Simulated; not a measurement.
# CdO2: a trial structure relaxed, part 3 of 3

Where does this trial cell of CdO2 go when cell and atoms are let free?

DFT PBE, scalar-relativistic, plane waves, PAW. Earlier steps stand in the parts before.

## (5) Relaxation on the finer mesh

The end of the coarse run is made exact in the group found at a tolerance of 0.06 Å and reduced to its primitive cell, now 3 atoms.

Contents of input.yaml:

```yaml
crystal:
  lattice:
    - [-1.9017247654, 2.0628627669, 2.4580006037]
    - [1.9017247654, -2.0628627669, 2.4580006037]
    - [1.9017247654, 2.0628627669, -2.4580006037]
  atoms:
    - { symbol: Cd, position: [0.5, 0.0, 0.5] }
    - { symbol: O, position: [0.1824795707, 0.5, 0.6824795707] }
    - { symbol: O, position: [0.8175204293, 0.5, 0.3175204293] }
basis:
  ecutwfc: 420
kpoints:
  mp_grid: { grid: [12, 12, 12] }
hamiltonian:
  xc: pbe
scf:
  occupations: { method: gaussian, width: 0.01 }
output:
  forces: true
  stress: true
  eigenvalues: true
  write_density: true
  write_potential: true
  elf: true
  volumetric_format: npy
relax:
  adjacent_minimum: "off"
  f_tol: 0.01
  max_steps: 80
  cell: { stress_tol: 0.05 }
```

Launch:

```sh
> dft run input.yaml --threads 1 --pin off --max-ram 2560MiB --backend cpu --events-out ev --progress --plain --runs-dir out
```

Standard output, shortened:

```text
Warning: RAYON_NUM_THREADS=1 ignored (pool sized by the plan → 1); use --threads N
[...]
Pseudopotentials: kind: paw
Pseudopotential: Cd, paw, valence charge 20, recommended cutoff 420 eV (normal), Cd.paw
Pseudopotential: O, paw, valence charge 6, recommended cutoff 420 eV (normal), O.paw
Functional definition: PBE
[...]
Crystal: 3 atoms, lattice volume = 38.571 Å³
[...]
  cell:  # Å, volume = 38.5950 Å³
    - [-1.9021523754061653, 2.0625911361239107, 2.459303298604081]
    - [1.9021523754061653, -2.0625911361239107, 2.459303298604081]
    - [1.9021523754061653, 2.0625911361239107, -2.459303298604081]
  atoms:
    - { symbol: Cd, position: [0.5, 0.0, 0.5] }
    - { symbol: O, position: [0.18250904294615736, 0.5, 0.6825090429461573] }
    - { symbol: O, position: [0.8174909570538428, 0.5000000000000001, 0.31749095705384267] }
```

Wall time 44 s (1 thread of AMD EPYC (Zen 3), shared host); peak memory 0.49 GiB.

The steps of the relaxation:

| step | energy from step 1 (eV/cell) | largest force component (eV/Å) | pressure (GPa) | volume (Å³) |
| --- | --- | --- | --- | --- |
| 1 | 0.0000 | 0.0027 | 0.05 | 38.57 |
| 2 | 0.0001 | 0.0009 | -0.01 | 38.59 |
| 3 | 0.0000 | 0.0010 | -0.01 | 38.59 |

Step 1 is the start. Step 3 repeats the geometry before it on a plane-wave basis chosen anew for that cell, so its energy need not be comparable with the rows above.

Lengths and angles in the start's conventional setting:

|  | before | after | change |
| --- | --- | --- | --- |
| a (Å) | 3.803 | 3.804 | 0.0 % |
| b (Å) | 4.126 | 4.125 | 0.0 % |
| c (Å) | 4.916 | 4.919 | +0.1 % |
| volume (Å³/atom) | 12.86 | 12.86 | +0.1 % |
| shortest distance (Å) | 1.506 | 1.506 | 0.0 % |
| space group (0.01 Å) | Immm | Immm | same |

The run keeps the 8 symmetry operations of the start, so it could not have lowered the symmetry.

The maps below are laid out on this run's own conventional cell (a, b, c = 3.804, 4.125, 4.919 Å).

Density in a lattice plane of the grid's cell (edges 4.13 and 4.92 Å, at 0.000 of the third edge), which holds Cd and O.

Ten even steps from ' ' (0.02 e/Å³) to '@' (25.30 e/Å³):
```
              ..--**%%**==..            
                ..------..              
                    ..                  
                                        
                                        
                                        
                                        
            ....          ....          
          ..::::..      ..::::..        
        ..::::::..      ..::::::..      
          ..::::..      ..::::..        
            ....          ....          
                                        
                                        
                                        
                                        
                    ..                  
                ..------..              
              ..==**%%**--..            
              ::++%%@@%%++::            
```
Columns run along the first of these edges and rows up along the second, over one cell in 20 and 20 even steps from the bottom left corner. Atoms in the plane (fractional): Cd at (0.50, 0.00), O at (0.68, 0.50), O at (0.32, 0.50).

ELF in the same plane.

Values, 12 rows by 10 columns:
```
0.01 0.03 0.11 0.29 0.53 0.67 0.53 0.29 0.11 0.03
0.01 0.02 0.06 0.13 0.28 0.37 0.28 0.13 0.06 0.02
0.01 0.06 0.18 0.17 0.09 0.08 0.09 0.17 0.18 0.06
0.02 0.21 0.69 0.80 0.52 0.14 0.52 0.80 0.69 0.21
0.02 0.33 0.79 0.83 0.72 0.42 0.72 0.83 0.79 0.33
0.02 0.35 0.66 0.34 0.44 0.69 0.44 0.34 0.66 0.35
0.02 0.33 0.79 0.83 0.72 0.42 0.72 0.83 0.79 0.33
0.02 0.21 0.69 0.80 0.52 0.14 0.52 0.80 0.69 0.21
0.01 0.06 0.18 0.17 0.09 0.08 0.09 0.17 0.18 0.06
0.01 0.02 0.06 0.13 0.28 0.37 0.28 0.13 0.06 0.02
0.01 0.03 0.11 0.29 0.53 0.67 0.53 0.29 0.11 0.03
0.01 0.03 0.13 0.36 0.67 0.90 0.67 0.36 0.13 0.03
```
Columns run along the first of these edges and rows up along the second, over one cell in 10 and 12 even steps from the bottom left corner. Atoms in the plane (fractional): Cd at (0.50, 0.00), O at (0.68, 0.50), O at (0.32, 0.50).

Both are smooth fields of the valence electrons: close to the nuclei they are not physical.

The highest ELF values outside the cores: 0.90 beside O, off the lines to its neighbours, 0.6 Å from O; 0.88 in the shell around O, 0.6 Å from O; 0.69 on the O–O line, 0.8 Å from O.

## (6) Summary of results

The summary covers parts 1 to 3. Changes of volume or cell count from the first structure of part 1.

| quantity | value |
| --- | --- |
| symmetry at the end (tolerance 0.02 Å) | space group Immm (No. 71) |
| conventional cell | a = 3.804 Å, b = 4.125 Å, c = 4.919 Å, α = 90.00°, β = 90.00°, γ = 90.00° |
| volume | 12.86 Å³/atom |
| energy over the elements (uncorrected; H, N, O, F and Cl as molecules) | -0.36 eV/atom |
| gap on the mesh | 0.26 eV |

In words: The symmetry goes from space group Pmn2_1 (No. 31) to space group Immm (No. 71), and the volume per atom shrinks by 18.5 % from the first guess. A negative formation energy is needed for stability but isn't enough; other structures and compounds were not set against it here. No finished test with a distortion of lower symmetry is shown, so the end may be a saddle point. Other magnetic orders were not searched.
